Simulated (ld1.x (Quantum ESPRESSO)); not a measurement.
**Pseudopotential generation for Ac: ultrasoft, PBE**

Do these settings give a usable potential? It is generated, then checked for transferability, scattering, ghosts and hardness.

The numbers are computed with ld1.x (Quantum ESPRESSO) 7.5 (PBE, scalar-relativistic, spin-unpolarised reference atom).

## 1. Settings

The settings as typed:

```json
{
  "element": "actinium (Ac, Z = 89)",
  "type": "ultrasoft",
  "frozen core": "[Xe] 4f14 5d10",
  "valence charge": "11",
  "reference configuration": "5f0 6s2 6p6 6d1 7s1 7p1",
  "partial waves": "6s (bound): rcut 2.00, rcutus 2.40 bohr; 7s (bound): rcut 2.00, rcutus 2.40 bohr; 6p (bound): rcut 2.55, rcutus 2.75 bohr; 7p (bound): rcut 2.55, rcutus 2.75 bohr; 6d (bound): rcut 2.80, rcutus 3.70 bohr; 6d channel at 0.75 Ry: rcut 2.80, rcutus 3.70 bohr; 5f (bound, empty): rcut 1.80, rcutus 2.25 bohr; 5f channel at 0.55 Ry: rcut 1.80, rcutus 2.25 bohr",
  "local potential": "all-electron potential smoothed inside 2.20 bohr (lloc = -2)",
  "core correction": "Bessel-smoothed model core inside 1.40 bohr",
  "augmentation charge": "PSQ, radius 1.70 bohr"
}
```

The nodes and maxima of the atom's own shells, from an earlier all-electron run, set the scale for the radii.

All-electron outer shells of the reference configuration (PBE, scalar-relativistic, ld1.x):

| shell | level (eV) | outermost node (bohr) | outermost maximum (bohr) |
| --- | --- | --- | --- |
| 5p | -176.46 | 0.43 | 0.75 |
| 5d | -81.45 | 0.45 | 0.86 |
| 6s | -41.90 | 0.84 | 1.45 |
| 6p | -21.40 | 0.95 | 1.75 |
| 7s | -4.69 | 1.90 | 3.71 |
| 6d | -3.19 | 1.17 | 2.58 |
| 7p | -1.77 | 2.38 | 5.14 |
| 5f | -1.17 | 0.47 | 1.27 |

## 2. Generating the potential

Input file Ac.in:

```
 &input
   title='Ac', zed=89., rel=1, dft='PBE', iswitch=3,
   config='[Rn] 5f0 6d1 7s1 7p1',
   nld=4, rlderiv=4.00, eminld=-5.0, emaxld=5.0, deld=0.02
 /
 &inputp
   pseudotype=3, tm=.true., lloc=-2, rcloc=2.20,
   nlcc=.true., new_core_ps=.true., rcore=1.40,
   which_augfun='PSQ', rmatch_augfun=1.70,
   file_pseudopw='Ac.UPF', file_wfcaegen='ae.wfc', file_wfcncgen='nc.wfc', file_beta='beta', file_chi='chi', file_wfcusgen='us.wfc'
 /
8
6S  1  0   2.00   0.00  2.00  2.40  0.0
7S  2  0   1.00   0.00  2.00  2.40  0.0
6P  2  1   6.00   0.00  2.55  2.75  0.0
7P  3  1   1.00   0.00  2.55  2.75  0.0
6D  3  2   1.00   0.00  2.80  3.70  0.0
6D  3  2   0.00   0.75  2.80  3.70  0.0
5F  4  3   0.00   0.00  1.80  2.25  0.0
5F  4  3   0.00   0.55  1.80  2.25  0.0
 &test
   configts(1)='5f0 6s2 6p6 6d1 7s1 7p1'
 /
```

The run is started by

```console
ld1.x < Ac.in > Ac.out
```

What the program wrote to Ac.out (without the banner and most projector matrices):

```text
     Program LD1 v.7.5
     --------------------------- All-electron run ----------------------------

     Ac
     scalar relativistic calculation

     atomic number is 89.00
     dft =PBE   lsd =0 sic =0 latt =0  beta=0.20 tr2=1.0E-14
     Exchange-correlation= PBE
                           (   1   4   3   4   0   0   0)
     mesh =1289 r(mesh) = 100.62127 a.u. xmin = -7.00 dx = 0.01250
     1 Ry =  13.60569312 eV, c = 137.03599908

     n l     nl                  e(Ry)          e(Ha)          e(eV)
     1 0     1S 1( 2.00)     -7873.6154     -3936.8077   -107125.9954
     2 0     2S 1( 2.00)     -1453.5909      -726.7954    -19777.1117
     2 1     2P 1( 6.00)     -1220.0238      -610.0119    -16599.2697
     3 0     3S 1( 2.00)      -362.5519      -181.2760     -4932.7703
     3 1     3P 1( 6.00)      -297.1749      -148.5875     -4043.2708
     4 0     4S 1( 2.00)       -90.1605       -45.0803     -1226.6967
     4 1     4P 1( 6.00)       -68.7884       -34.3942      -935.9135
     3 2     3D 1(10.00)      -237.7201      -118.8600     -3234.3465
     5 0     5S 1( 2.00)       -19.4120        -9.7060      -264.1139
     5 1     5P 1( 6.00)       -12.9696        -6.4848      -176.4601
     4 2     4D 1(10.00)       -46.3467       -23.1734      -630.5791
     6 0     6S 1( 2.00)        -3.0798        -1.5399       -41.9021
     5 2     5D 1(10.00)        -5.9865        -2.9932       -81.4501
     4 3     4F 1(14.00)       -22.2036       -11.1018      -302.0947
     6 1     6P 1( 6.00)        -1.5730        -0.7865       -21.4023
     5 3     5F 1( 0.00)        -0.0860        -0.0430        -1.1705
     6 2     6D 1( 1.00)        -0.2347        -0.1173        -3.1932
     7 0     7S 1( 1.00)        -0.3447        -0.1724        -4.6899
     7 1     7P 1( 1.00)        -0.1303        -0.0651        -1.7727

     final scf error:  8.4E-15 reached in  31 iterations

     Etot =  -51407.553484 Ry,  -25703.776742 Ha, -699435.396901 eV

     Ekin =   59735.128975 Ry,   29867.564488 Ha,  812737.833499 eV
     Encl = -129515.658417 Ry,  -64757.829209 Ha,-1762150.303046 eV
     Eh   =   19262.474612 Ry,    9631.237306 Ha,  262079.318365 eV
     Exc  =    -889.498654 Ry,    -444.749327 Ha,  -12102.245719 eV

     normalization and overlap integrals

     s(1S/1S) =  1.000000  <r> =   0.0143  <r2> =    0.0003  r(max) =   0.0086
     s(2S/2S) =  1.000000  <r> =   0.0602  <r2> =    0.0043  r(max) =   0.0510
     s(2P/2P) =  1.000000  <r> =   0.0556  <r2> =    0.0038  r(max) =   0.0428
     s(3S/3S) =  1.000000  <r> =   0.1552  <r2> =    0.0276  r(max) =   0.1439
     s(3P/3P) =  1.000000  <r> =   0.1588  <r2> =    0.0293  r(max) =   0.1457
     s(4S/4S) =  1.000000  <r> =   0.3376  <r2> =    0.1286  r(max) =   0.3203
     s(4P/4P) =  1.000000  <r> =   0.3625  <r2> =    0.1492  r(max) =   0.3409
     s(3D/3D) =  1.000000  <r> =   0.1442  <r2> =    0.0243  r(max) =   0.1193
     s(5S/5S) =  1.000000  <r> =   0.7139  <r2> =    0.5696  r(max) =   0.6780
     s(5P/5P) =  1.000000  <r> =   0.8046  <r2> =    0.7266  r(max) =   0.7493
     s(4D/4D) =  1.000000  <r> =   0.3773  <r2> =    0.1639  r(max) =   0.3452
     s(6S/6S) =  1.000000  <r> =   1.5987  <r2> =    2.8544  r(max) =   1.4533
     s(5D/5D) =  1.000000  <r> =   0.9606  <r2> =    1.0494  r(max) =   0.8597
     s(4F/4F) =  1.000000  <r> =   0.3787  <r2> =    0.1688  r(max) =   0.3009
     s(6P/6P) =  1.000000  <r> =   1.9688  <r2> =    4.3601  r(max) =   1.7531
     s(5F/5F) =  1.000000  <r> =   2.0349  <r2> =    5.7221  r(max) =   1.2666
     s(6D/6D) =  1.000000  <r> =   3.4040  <r2> =   13.7241  r(max) =   2.5828
     s(7S/7S) =  1.000000  <r> =   4.2587  <r2> =   20.4329  r(max) =   3.7112
     s(7P/7P) =  1.000000  <r> =   6.0400  <r2> =   41.3928  r(max) =   5.1365

     ------------------------ End of All-electron run ------------------------

     --------------------- Generating US pseudopotential ---------------------

      Generating local potential from pseudized AE potential:
      Matching radius rcloc =   2.2000
      Enforcing V''(0)=0 (lloc=-2)

      Local pseudo, rcloc= 2.195 Estimated cut-off energy=     6.53 Ry

      Computing core charge for nlcc:

       r > 1.42 : true rho core
      Core charge pseudized with two Bessel functions
      Integrated core pseudo-charge :  19.99
      Wfc-us  6S rcutus= 2.426  Estimated cut-off energy=     9.35 Ry
      Wfc-us  7S rcutus= 2.426  Estimated cut-off energy=    18.54 Ry
      Wfc-us  6P rcutus= 2.749  Estimated cut-off energy=    11.14 Ry
      Wfc-us  7P rcutus= 2.749  Estimated cut-off energy=    19.61 Ry
      Wfc-us  6D rcutus= 3.711  Estimated cut-off energy=     8.36 Ry
      Wfc-us  6D rcutus= 3.711  Estimated cut-off energy=    14.85 Ry
      Wfc-us  5F rcutus= 2.251  Estimated cut-off energy=    31.01 Ry
      Wfc-us  5F rcutus= 2.251  Estimated cut-off energy=    38.20 Ry

     Q pseudized with Bessel functions
     Expected ecutrho=     193.6677 due to l1=  3   l2=  3

     ------------------- End of pseudopotential generation -------------------

     [... the all-electron block is printed once more ...]


     Computing logarithmic derivative in   3.97543
     Computing logarithmic derivative in   3.97543
     Computing the partial wave expansion
     R is outside the sphere for l=    0 j= 0.00
     R is outside the sphere for l=    0 j= 0.00
     R is outside the sphere for l=    1 j= 0.00
     R is outside the sphere for l=    1 j= 0.00
     R is outside the sphere for l=    2 j= 0.00
     R is outside the sphere for l=    2 j= 0.00
     R is outside the sphere for l=    3 j= 0.00
     R is outside the sphere for l=    3 j= 0.00

     ---------------------- Testing the pseudopotential ----------------------

     Ac
     scalar relativistic calculation

     atomic number is 89.00   valence charge is 11.00
     dft =PBE   lsd =0 sic =0 latt =0  beta=0.20 tr2=1.0E-14
     mesh =1289 r(mesh) = 100.62127 xmin = -7.00 dx = 0.01250

     n l     nl             e AE (Ry)        e PS (Ry)    De AE-PS (Ry)
     4 3     5F   1( 0.00)       -0.08603       -0.08600       -0.00003
     1 0     6S   1( 2.00)       -3.07975       -3.07972       -0.00003
     2 1     6P   1( 6.00)       -1.57304       -1.57302       -0.00002
     3 2     6D   1( 1.00)       -0.23470       -0.23469       -0.00001
     2 0     7S   1( 1.00)       -0.34470       -0.34470       -0.00001
     3 1     7P   1( 1.00)       -0.13029       -0.13029       -0.00000

     eps = 4.9E-15  iter =  4

     Etot =  -51407.553484 Ry,  -25703.776742 Ha, -699435.396901 eV
     Etotps =  -103.742197 Ry,     -51.871099 Ha,   -1411.484498 eV

     Ekin =      18.796728 Ry,       9.398364 Ha,     255.742519 eV
     Encl =    -109.881298 Ry,     -54.940649 Ha,   -1495.011219 eV
     Ehrt =      44.718106 Ry,      22.359053 Ha,     608.420831 eV
     Ecxc =     -54.169366 Ry,     -27.084683 Ha,    -737.011773 eV
     (Ecc =     -44.411351 Ry,     -22.205675 Ha,    -604.247211 eV)
     Epseu=      -3.206368 Ry,      -1.603184 Ha,     -43.624857 eV

     ---------------------- End of pseudopotential test ----------------------
```

Run time: 3.8 s. Hardware: 1 thread of Neoverse-N1, shared host. This counts the later configuration tests of the new file too.

Partial waves on a coarse radial grid (AE all-electron, PS pseudo):

| r (bohr) | 7p AE | 7p PS | 6d AE | 6d PS |
| --- | --- | --- | --- | --- |
| 0.185 | -0.0110 | -0.0171 | 0.0519 | 0.0009 |
| 0.370 | -0.0364 | -0.0643 | 0.1014 | 0.0068 |
| 0.555 | 0.1074 | -0.1312 | -0.1609 | 0.0220 |
| 0.740 | 0.1027 | -0.2028 | -0.2658 | 0.0495 |
| 0.925 | 0.0032 | -0.2642 | -0.1998 | 0.0906 |
| 1.110 | -0.1028 | -0.3033 | -0.0528 | 0.1445 |
| 1.295 | -0.1746 | -0.3137 | 0.1099 | 0.2087 |
| 1.480 | -0.2045 | -0.2952 | 0.2566 | 0.2791 |
| 1.665 | -0.1982 | -0.2527 | 0.3753 | 0.3508 |
| 1.850 | -0.1654 | -0.1941 | 0.4640 | 0.4188 |
| 2.035 | -0.1154 | -0.1276 | 0.5254 | 0.4782 |
| 2.220 | -0.0560 | -0.0595 | 0.5637 | 0.5253 |
| 2.405 | 0.0072 | 0.0068 | 0.5836 | 0.5581 |
| 2.590 | 0.0701 | 0.0702 | 0.5896 | 0.5760 |
| 2.775 | 0.1302 | 0.1302 | 0.5851 | 0.5801 |
| 2.960 | 0.1860 | 0.1860 | 0.5732 | 0.5728 |
| 3.145 | 0.2365 | 0.2365 | 0.5561 | 0.5571 |
| 3.330 | 0.2815 | 0.2815 | 0.5357 | 0.5364 |
| 3.515 | 0.3210 | 0.3210 | 0.5131 | 0.5132 |
| 3.700 | 0.3550 | 0.3550 | 0.4893 | 0.4893 |
| 3.885 | 0.3839 | 0.3839 | 0.4650 | 0.4650 |
| 4.070 | 0.4077 | 0.4077 | 0.4405 | 0.4405 |
| 4.255 | 0.4269 | 0.4269 | 0.4162 | 0.4162 |
| 4.440 | 0.4418 | 0.4418 | 0.3923 | 0.3923 |
| 4.625 | 0.4526 | 0.4526 | 0.3689 | 0.3689 |
| 4.810 | 0.4597 | 0.4597 | 0.3462 | 0.3462 |

## 3. Configuration tests

Input file Ac.test.in:

```
 &input
   title='Ac', zed=89., rel=1, dft='PBE', iswitch=2,
   config='[Rn] 5f0 6d1 7s1 7p1'
 /
 &test
   file_pseudo='Ac.UPF', nconf=8,
   configts(1)='5f0 6s2 6p6 6d1 7s1 7p1',
   configts(2)='5f0 6s2 6p6 6d1 7s2 7p0',
   configts(3)='5f0 6s2 6p6 6d1 7s1 7p0',
   configts(4)='5f0 6s2 6p6 6d1 7s0 7p0',
   configts(5)='5f0 6s1 6p6 6d1 7s2 7p0',
   configts(6)='5f1 6s2 6p6 6d0 7s1 7p0',
   configts(7)='5f0 6s2 6p6 6d1 7s0 7p2',
   configts(8)='5f0 6s2 6p6 6d0 7s2 7p1'
 /
```

The run is started by

```console
ld1.x < Ac.test.in > Ac.test.out
```

Ac.test.out, the pseudopotential blocks:

```text
     ---------------------- Testing the pseudopotential ----------------------

     Ac
     scalar relativistic calculation

     atomic number is 89.00   valence charge is 11.00
     dft =PBE   lsd =0 sic =0 latt =0  beta=0.20 tr2=1.0E-14
     mesh =1289 r(mesh) = 100.62127 xmin = -7.00 dx = 0.01250

     n l     nl             e AE (Ry)        e PS (Ry)    De AE-PS (Ry)
     4 3     5F   1( 0.00)       -0.08603       -0.08600       -0.00003
     1 0     6S   1( 2.00)       -3.07975       -3.07972       -0.00003
     2 1     6P   1( 6.00)       -1.57304       -1.57302       -0.00002
     3 2     6D   1( 1.00)       -0.23470       -0.23469       -0.00001
     2 0     7S   1( 1.00)       -0.34470       -0.34470       -0.00001
     3 1     7P   1( 1.00)       -0.13029       -0.13029       -0.00000

     eps = 4.9E-15  iter =  4

     Etot =  -51407.553484 Ry,  -25703.776742 Ha, -699435.396902 eV
     Etotps =  -103.742197 Ry,     -51.871099 Ha,   -1411.484498 eV

     Ekin =      18.796728 Ry,       9.398364 Ha,     255.742519 eV
     Encl =    -109.881298 Ry,     -54.940649 Ha,   -1495.011219 eV
     Ehrt =      44.718106 Ry,      22.359053 Ha,     608.420831 eV
     Ecxc =     -54.169366 Ry,     -27.084683 Ha,    -737.011773 eV
     (Ecc =     -44.411351 Ry,     -22.205675 Ha,    -604.247211 eV)
     Epseu=      -3.206368 Ry,      -1.603184 Ha,     -43.624857 eV

     ---------------------- End of pseudopotential test ----------------------

     ---------------------- Testing the pseudopotential ----------------------

     Ac
     [...]
     n l     nl             e AE (Ry)        e PS (Ry)    De AE-PS (Ry)
     4 3     5F   1( 0.00)        0.00119        0.00036        0.00083
     1 0     6S   1( 2.00)       -2.98315       -2.98342        0.00026
     2 1     6P   1( 6.00)       -1.47887       -1.47917        0.00030
     3 2     6D   1( 1.00)       -0.16552       -0.16557        0.00004
     2 0     7S   1( 2.00)       -0.28994       -0.28991       -0.00003
     3 1     7P   1( 0.00)       -0.08705       -0.08709        0.00004

     eps = 4.3E-15  iter = 16

     Etot =  -51407.762214 Ry,  -25703.881107 Ha, -699438.236826 eV
     Etotps =  -103.950914 Ry,     -51.975457 Ha,   -1414.324232 eV
     dEtot_ae =      -0.208731 Ry
     dEtot_ps =      -0.208717 Ry,   Delta E=      -0.000014 Ry

     [...]
     ---------------------- End of pseudopotential test ----------------------

     ---------------------- Testing the pseudopotential ----------------------

     Ac
     [...]
     n l     nl             e AE (Ry)        e PS (Ry)    De AE-PS (Ry)
     4 3     5F   1( 0.00)       -0.41127       -0.41109       -0.00018
     1 0     6S   1( 2.00)       -3.40813       -3.40823        0.00010
     2 1     6P   1( 6.00)       -1.90167       -1.90166       -0.00001
     3 2     6D   1( 1.00)       -0.54736       -0.54726       -0.00009
     2 0     7S   1( 1.00)       -0.63738       -0.63734       -0.00004
     3 1     7P   1( 0.00)       -0.37786       -0.37787        0.00000

     eps = 2.6E-16  iter =  9

     Etot =  -51407.302175 Ry,  -25703.651087 Ha, -699431.977668 eV
     Etotps =  -103.490780 Ry,     -51.745390 Ha,   -1408.063791 eV
     dEtot_ae =       0.251309 Ry
     dEtot_ps =       0.251417 Ry,   Delta E=      -0.000108 Ry

     [...]
     ---------------------- End of pseudopotential test ----------------------

     ---------------------- Testing the pseudopotential ----------------------

     Ac
     [...]
     n l     nl             e AE (Ry)        e PS (Ry)    De AE-PS (Ry)
     4 3     5F   1( 0.00)       -0.89156       -0.89232        0.00075
     1 0     6S   1( 2.00)       -3.90100       -3.90111        0.00011
     2 1     6P   1( 6.00)       -2.38775       -2.38765       -0.00010
     3 2     6D   1( 1.00)       -0.98186       -0.98197        0.00011
     2 0     7S   1( 0.00)       -1.02311       -1.02352        0.00041
     3 1     7P   1( 0.00)       -0.70823       -0.70830        0.00007

     eps = 7.9E-15  iter = 12

     Etot =  -51406.475331 Ry,  -25703.237666 Ha, -699420.727891 eV
     Etotps =  -102.663609 Ry,     -51.331804 Ha,   -1396.809553 eV
     dEtot_ae =       1.078152 Ry
     dEtot_ps =       1.078589 Ry,   Delta E=      -0.000436 Ry

     [...]
     ---------------------- End of pseudopotential test ----------------------

     ---------------------- Testing the pseudopotential ----------------------

     Ac
     [...]
     n l     nl             e AE (Ry)        e PS (Ry)    De AE-PS (Ry)
     4 3     5F   1( 0.00)       -0.70882       -0.70669       -0.00213
     1 0     6S   1( 1.00)       -3.72601       -3.73198        0.00596  !
     2 1     6P   1( 6.00)       -2.16146       -2.16155        0.00009
     3 2     6D   1( 1.00)       -0.69185       -0.68901       -0.00284
     2 0     7S   1( 2.00)       -0.72847       -0.72776       -0.00071
     3 1     7P   1( 0.00)       -0.42901       -0.42885       -0.00016

     eps = 3.8E-15  iter =  9

     Etot =  -51404.419176 Ry,  -25702.209588 Ha, -699392.752475 eV
     Etotps =  -100.602713 Ry,     -50.301357 Ha,   -1368.769643 eV
     dEtot_ae =       3.134308 Ry
     dEtot_ps =       3.139484 Ry,   Delta E=      -0.005176 Ry

     [...]
     ---------------------- End of pseudopotential test ----------------------
```

3 tests gave no usable energy difference (5f1 6s2 6p6 6d0 7s1 7p0; 5f0 6s2 6p6 6d1 7s0 7p2; 5f0 6s2 6p6 6d0 7s2 7p1); the test run stopped with "negative rho".

Energies count from the reference configuration 5f0 6s2 6p6 6d1 7s1 7p1; the error is all-electron less pseudo.

| valence configuration | charge | ΔE all-electron (eV) | error AE − PS (meV) |
| --- | --- | --- | --- |
| 5f0 6s2 6p6 6d1 7s2 7p0 | 0 | -2.840 | -0.2 |
| 5f0 6s2 6p6 6d1 7s1 7p0 | +1 | 3.419 | -1.5 |
| 5f0 6s2 6p6 6d1 7s0 7p0 | +2 | 14.669 | -5.9 |
| 5f0 6s1 6p6 6d1 7s2 7p0 | +1 | 42.644 | -70 |

## 4. Logarithmic derivatives

Taken from the files of the generation run. The phase is arctan(r·u′/u) with u = r·R, unwrapped, with energies in Ry. A pole is an energy at which the radial function vanishes at the test radius. The pseudo phase is shifted by a multiple of π to meet the all-electron one at the reference energy. Levels narrower than the energy grid can be missing from the poles. The last column is the largest difference on the grid between −1 and +1 Ry.

| channel | radius (bohr) | reference (Ry) | poles AE | poles PS | window around the reference with phases within 0.05 rad (Ry) | largest difference near zero (rad) |
| --- | --- | --- | --- | --- | --- | --- |
| s | 3.98 | -0.34 | -3.07, 0.68, 4.99 | -3.07, 0.66, 3.10 | below 1.6 | 0.009 |
| p | 3.98 | -0.13 | -1.53, 1.69 | -1.52, 1.70 | below 3.4 | 0.001 |
| d | 3.98 | -0.23 | 0.15, 3.35 | 0.15, 3.72 | below 1.5 | 0.001 |
| f | 3.98 | -0.09 | -0.01, 2.18 | -0.01, 2.18 | below 3.7 | 0.000 |

Phases (rad) along the scan:

| E (Ry) | s AE | s PS | f AE | f PS |
| --- | --- | --- | --- | --- |
| -5.00 | 1.450 | 1.450 | 1.461 | 1.461 |
| -4.48 | 1.441 | 1.441 | 1.455 | 1.455 |
| -3.96 | 1.431 | 1.431 | 1.448 | 1.448 |
| -3.44 | 1.415 | 1.415 | 1.439 | 1.439 |
| -2.92 | -1.725 | -1.725 | 1.429 | 1.429 |
| -2.40 | -1.758 | -1.758 | 1.415 | 1.415 |
| -1.88 | -1.796 | -1.796 | 1.397 | 1.397 |
| -1.36 | -1.867 | -1.867 | 1.369 | 1.369 |
| -0.84 | -2.069 | -2.070 | 1.322 | 1.322 |
| -0.32 | -3.577 | -3.576 | 1.159 | 1.159 |
| 0.20 | -4.553 | -4.555 | -1.832 | -1.832 |
| 0.72 | -4.720 | -4.725 | -2.359 | -2.359 |
| 1.24 | -4.814 | -4.831 | -4.236 | -4.236 |
| 1.76 | -4.928 | -5.028 | -4.609 | -4.609 |
| 2.28 | -5.256 | -7.163 | -4.731 | -4.731 |
| 2.80 | -7.092 | -7.771 | -4.827 | -4.826 |
| 3.32 | -7.629 | -7.901 | -5.004 | -4.997 |
| 3.84 | -7.751 | -8.047 | -6.392 | -6.265 |
| 4.36 | -7.809 | -8.923 | -7.600 | -7.582 |
| 4.88 | -7.847 | -10.689 | -7.752 | -7.743 |

## 5. Cutoff and ghost test in a Bessel basis

A separate test, outside the generator: the pseudo-atom's Hamiltonian at the reference potential is diagonalised in spherical Bessel functions j_l(qr) that vanish at 20 bohr, with q² up to the cutoff.

All-electron valence levels (Ry): 6s -3.0798, 7s -0.3447, 6p -1.5730, 7p -0.1303, 6d -0.2347, 5f -0.0860. The lowest levels of each channel (Ry) by cutoff; the last column sums, over occupied levels, occupation times the distance from the level at 400 Ry. A positive value at high cutoff is not a bound level.

| cutoff (Ry) | s #1 | s #2 | p #1 | p #2 | d #1 | f #1 | Σ f·Δε (mRy) |
| --- | --- | --- | --- | --- | --- | --- | --- |
| 8 | -3.0770 | -0.3403 | -1.5676 | -0.1254 | -0.2346 | 0.0638 | 48.0 |
| 10 | -3.0794 | -0.3428 | -1.5721 | -0.1276 | -0.2346 | 0.0631 | 11.5 |
| 12 | -3.0795 | -0.3440 | -1.5728 | -0.1291 | -0.2347 | 0.0608 | 4.1 |
| 15 | -3.0795 | -0.3445 | -1.5729 | -0.1301 | -0.2347 | 0.0131 | 2.0 |
| 18 | -3.0797 | -0.3447 | -1.5730 | -0.1302 | -0.2347 | -0.0435 | 0.7 |
| 21 | -3.0797 | -0.3447 | -1.5730 | -0.1302 | -0.2347 | -0.0728 | 0.3 |
| 25 | -3.0798 | -0.3447 | -1.5730 | -0.1303 | -0.2347 | -0.0848 | 0.3 |
| 400 | -3.0798 | -0.3447 | -1.5731 | -0.1303 | -0.2347 | -0.0861 | 0.0 |

The sum stays within 10 mRy from 12 Ry and within 1 mRy from 18 Ry. The sum leaves out empty levels, which can need more. Ghost test: no level below the all-electron spectrum of its channel (s, p, d, f tested).

## 6. Results

| quantity | value |
| --- | --- |
| cutoffs for 10 and 1 mRy, occupied levels | 12 Ry and 18 Ry |
| bound ghosts | none found |
| largest test error (AE − PS) | -70 meV, for 5f0 6s1 6p6 6d1 7s2 7p0 (3 tests unsolved) |
| largest phase difference near zero energy, channels read | 0.009 rad |
| lowest eigenvalue of the overlap (Bessel basis) | 0.019 (d) |
| density cutoff estimated by the generator | 194 Ry |

What this shows: By total energies transferability is fair where solved: the largest error is 70 meV on 42.6 eV, for 5f0 6s1 6p6 6d1 7s2 7p0. The test run broke off, so later configurations gave nothing; the verdict rests on few tests. It counts as soft on the atom at that tolerance, with 12 Ry needed at the looser tolerance. The slowest occupied level is 7p: taken alone it needs 15 Ry to come within 1 mRy, against 12 Ry for 7s. That counts occupied waves only; other projectors can need more. It is free of bound ghosts as far as tested. Near zero energy the phases of the channels with partial waves agree within 0.009 rad. All of this concerns the isolated atom, not yet a solid.
